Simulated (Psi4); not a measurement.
# Li4H4 ((LiH)4 cube): M06-L/def2-TZVP

Aim: the vertical ionisation energy of Li4H4 ((LiH)4 cube) at M06-L/def2-TZVP, from 2 runs. 

The results are computed with Psi4 1.11.

4 further runs of the same task are left out: 1 that didn't finish, 3 set aside as unsound or not needed.

### 1 The structure to begin with

Li4H4 has 8 atoms, charge 0, and is taken as a singlet. Geometry: a GFN1-xTB relaxation, a rough one for these elements and not checked as a minimum.

Bond lengths: Li1–H2 1.832 Å, H2–Li3 1.826 Å, Li1–H4 1.824 Å, Li3–H4 1.837 Å, H4–Li5 1.832 Å, Li1–H6 1.831 Å, Li5–H6 1.833 Å, H2–Li7 1.840 Å, H6–Li7 1.831 Å, Li3–H8 1.825 Å, Li5–H8 1.825 Å, Li7–H8 1.827 Å. Some angles: Li1–H2–Li3 82.9°, Li1–H2–Li7 82.5°, Li3–H2–Li7 82.6°, Li1–H4–Li3 82.8°, Li1–H4–Li5 83.0°, Li3–H4–Li5 82.5°, Li1–H6–Li5 82.8°, Li1–H6–Li7 82.8°, Li5–H6–Li7 82.6°, Li3–H8–Li5 83.0°.

### 2 Energy and gradient at M06-L/def2-TZVP

The input, h4li4.xyz:

```xyz
8
H4Li4
Li     1.293290     0.325620     0.645200
H      0.541010     1.489960    -0.553290
Li    -0.996260     1.046320     0.327570
H     -0.198880     0.067650     1.662670
Li    -0.485230    -1.311870     0.491600
H      1.125480    -1.185740    -0.374880
Li     0.180880    -0.063960    -1.470610
H     -1.460300    -0.367970    -0.728270
```

The input, run.py:

```python
import psi4

psi4.set_memory('1600 MB')
psi4.set_num_threads(1)
psi4.set_output_file('output.dat', False)

with open('h4li4.xyz') as f:
    atoms = ''.join(f.readlines()[2:])
m = psi4.geometry('0 1\n' + atoms + 'symmetry c1')

options = {'basis': 'def2-TZVP', 'puream': True, 'e_convergence': 1e-09, 'd_convergence': 1e-08, 'scf_type': 'pk', 'dft_radial_points': 99, 'dft_spherical_points': 590}
psi4.set_options(options)

E, wfn = psi4.gradient('m06-l', return_wfn=True)
psi4.oeprop(wfn, 'LOWDIN_CHARGES', 'QUADRUPOLE', 'WIBERG_LOWDIN_INDICES', title='M06-L')
print('gradient / Eh bohr^-1')
print(E.np.round(6))
print(f'energy = {wfn.energy():.10f} Eh')
```

On the command line:

```bash
$ python run.py
```

output.dat:

```text
[...]
  Running in c1 symmetry.
[...]
  Nuclear repulsion =   25.384956694826894
[...]
  Multiplicity = 1
[...]
  Nalpha       = 8
  Nbeta        = 8
[...]
    Number of basis functions: 80
[...]
   @RKS iter   1:   -32.45636690563337   -3.70212e-01   4.20580e-03 ADIIS/DIIS
[...]
   @RKS iter   9:   -32.56964745002135   -9.12337e-12   8.17001e-09 DIIS
[...]
    Orbital Energies [Eh]
    ---------------------
    Doubly Occupied:
       1A     -1.881527     2A     -1.879604     3A     -1.879261
       4A     -1.878918     5A     -0.278543     6A     -0.210064
       7A     -0.209446     8A     -0.209109
[...]
  @RKS Final Energy:   -32.56964745002135
   => Energetics <=
    Nuclear Repulsion Energy =             25.3849566948268937
    One-Electron Energy =                 -92.9418813800777741
    Two-Electron Energy =                  44.1478936676805489
    DFT Exchange-Correlation Energy =      -9.1606164324510182
    Empirical Dispersion Energy =           0.0000000000000000
    VV10 Nonlocal Energy =                  0.0000000000000000
    Total Energy =                        -32.5696474500213498
[...]
  -Total Gradient:
     Atom            X                  Y                   Z
    ------   -----------------  -----------------  -----------------
       1       -0.006277774154    -0.001607693647    -0.003049132753
       2        0.001469290709     0.004695721103    -0.001254048407
       3        0.004631571762    -0.005165776520    -0.002001506195
       4       -0.000073893545     0.000201005305     0.004853952339
       5        0.001944270265     0.006362363092    -0.002585299365
       6        0.003343050885    -0.003443825878    -0.000964233579
       7       -0.001101307869     0.000003735248     0.006945663555
       8       -0.003867868563    -0.000964572813    -0.001910492174
[...]
 Multipole Moments:
 ------------------------------------------------------------------------------------
     Multipole            Electronic (a.u.)      Nuclear  (a.u.)        Total (a.u.)
 ------------------------------------------------------------------------------------
 L = 1.  Multiply by 2.5417464519 to convert [e a0] to [Debye]
 Dipole X            :         -0.0301044            0.0137566           -0.0163479
 Dipole Y            :         -0.0159864            0.0073249           -0.0086615
 Dipole Z            :         -0.0251970            0.0117255           -0.0134715
 Magnitude           :                                                    0.0228857
 L = 2.  Multiply by 1.3450342976 to convert [e a0^2] to [Debye ang]
 Quadrupole XX       :        -58.1627753           44.7501294          -13.4126459
 Quadrupole XY       :         -0.0019144            0.0234097            0.0214953
[...]
```

Standard output:

```text
Memory set to   1.490 GiB by Python driver.
  Threads set to 1 by Python driver.
gradient / Eh bohr^-1
[[-6.278e-03 -1.608e-03 -3.049e-03]
 [ 1.469e-03  4.696e-03 -1.254e-03]
 [ 4.632e-03 -5.166e-03 -2.002e-03]
 [-7.400e-05  2.010e-04  4.854e-03]
 [ 1.944e-03  6.362e-03 -2.585e-03]
 [ 3.343e-03 -3.444e-03 -9.640e-04]
 [-1.101e-03  4.000e-06  6.946e-03]
 [-3.868e-03 -9.650e-04 -1.910e-03]]
energy = -32.5696474500 Eh
```

Run time: 29 s. Hardware: 1 thread of Intel Xeon 6975P-C (Granite Rapids), shared host; peak memory 0.94 GiB.

### 3 The doublet cation at the same level

The input, h4li4.inp:

```
memory 1600 mb

molecule {
  1 2
  Li     1.293290     0.325620     0.645200
  H      0.541010     1.489960    -0.553290
  Li    -0.996260     1.046320     0.327570
  H     -0.198880     0.067650     1.662670
  Li    -0.485230    -1.311870     0.491600
  H      1.125480    -1.185740    -0.374880
  Li     0.180880    -0.063960    -1.470610
  H     -1.460300    -0.367970    -0.728270
  symmetry c1
  no_reorient
  no_com
}

set basis def2-TZVP
set reference uks
set puream true
set e_convergence 1e-09
set d_convergence 1e-08
set scf_type pk
set dft_radial_points 99
set dft_spherical_points 590
set maxiter 200

energy_value, wavefunction = gradient('m06-l', return_wfn=True)
oeprop(wavefunction, 'WIBERG_LOWDIN_INDICES', 'LOWDIN_CHARGES', 'MULLIKEN_CHARGES')
print_variables()
```

On the command line:

```bash
$ psi4 -n 1 h4li4.inp h4li4.out
```

h4li4.out, shortened:

```text
[...]
  Running in c1 symmetry.
[...]
  Nuclear repulsion =   25.384956694826897
[...]
  Multiplicity = 2
[...]
  Nalpha       = 8
  Nbeta        = 7
[...]
    Number of basis functions: 80
[...]
   @UKS iter   1:   -32.19649842965249   -1.10344e-01   3.08065e-03 DIIS/ADIIS
[...]
   @UKS iter  21:   -32.26019269357198   -2.27374e-12   8.57330e-10 DIIS
[...]
   @S^2 Observed:                7.560736905E-01
[...]
  @UKS Final Energy:   -32.26019269357198
   => Energetics <=
    Nuclear Repulsion Energy =             25.3849566948268972
    One-Electron Energy =                 -89.3260295370514825
    Two-Electron Energy =                  40.5941147603554100
    DFT Exchange-Correlation Energy =      -8.9132346117028067
    Empirical Dispersion Energy =           0.0000000000000000
    VV10 Nonlocal Energy =                  0.0000000000000000
    Total Energy =                        -32.2601926935719803
[...]
 Multipole Moments:
 ------------------------------------------------------------------------------------
     Multipole            Electronic (a.u.)      Nuclear  (a.u.)        Total (a.u.)
 ------------------------------------------------------------------------------------
 L = 1.  Multiply by 2.5417464519 to convert [e a0] to [Debye]
 Dipole X            :          0.0280628           -0.0276845            0.0003783
 Dipole Y            :          0.0142042           -0.0146832           -0.0004790
 Dipole Z            :          0.0267929           -0.0236027            0.0031902
 Magnitude           :                                                    0.0032481
[...]
  -Total Gradient:
     Atom            X                  Y                   Z
    ------   -----------------  -----------------  -----------------
       1       -0.021826461135    -0.005276432640    -0.007746969183
       2        0.008626233822     0.006244769666    -0.005595264327
       3        0.017307894564    -0.014851790647    -0.006487553175
       4       -0.007430991212    -0.001131431174     0.009126038022
       5        0.009518270482     0.019701133476    -0.008590356993
       6        0.010674978877    -0.002446828903    -0.005304519260
       7       -0.005239964869     0.000205667203     0.022773540521
       8       -0.011606622793    -0.002405467992     0.001776095550
[...]
  Mulliken Charges: (a.u.)
   Center  Symbol    Alpha    Beta     Spin     Total
       1    LI     1.23563  1.22646  0.00917  0.53792
[...]
```

Wall time 56 s (1 thread of Intel Xeon 6975P-C (Granite Rapids), shared host); peak memory 0.94 GiB.

### 4 Outcome

At M06-L/def2-TZVP:

```
                                          quantity         value
                       singlet Li4H4: total energy  -32.56965 Eh
                      singlet Li4H4: dipole moment        0.06 D
                        singlet Li4H4: HOMO energy      -5.69 eV
                        singlet Li4H4: LUMO energy      -0.33 eV
                      singlet Li4H4: HOMO–LUMO gap       5.36 eV
           singlet Li4H4: largest force on an atom    0.371 eV/Å
                      doublet cation: total energy  -32.26019 Eh
doublet cation: HOMO energy (highest over α and β)     -11.37 eV
 doublet cation: LUMO energy (lowest over α and β)     -11.20 eV
                              doublet cation: ⟨S²⟩         0.756
          doublet cation: largest force on an atom    1.221 eV/Å
vertical ionisation energy (to the doublet cation)      8.421 eV
```

What this shows: The vertical ionisation energy comes to 8.42 eV (812 kJ/mol). The largest force (singlet Li4H4) is 0.37 eV/Å: the shape isn't a stationary point for this species at this level. The negative HOMO energy of the first species, 5.69 eV, lies 2.73 eV below that difference.
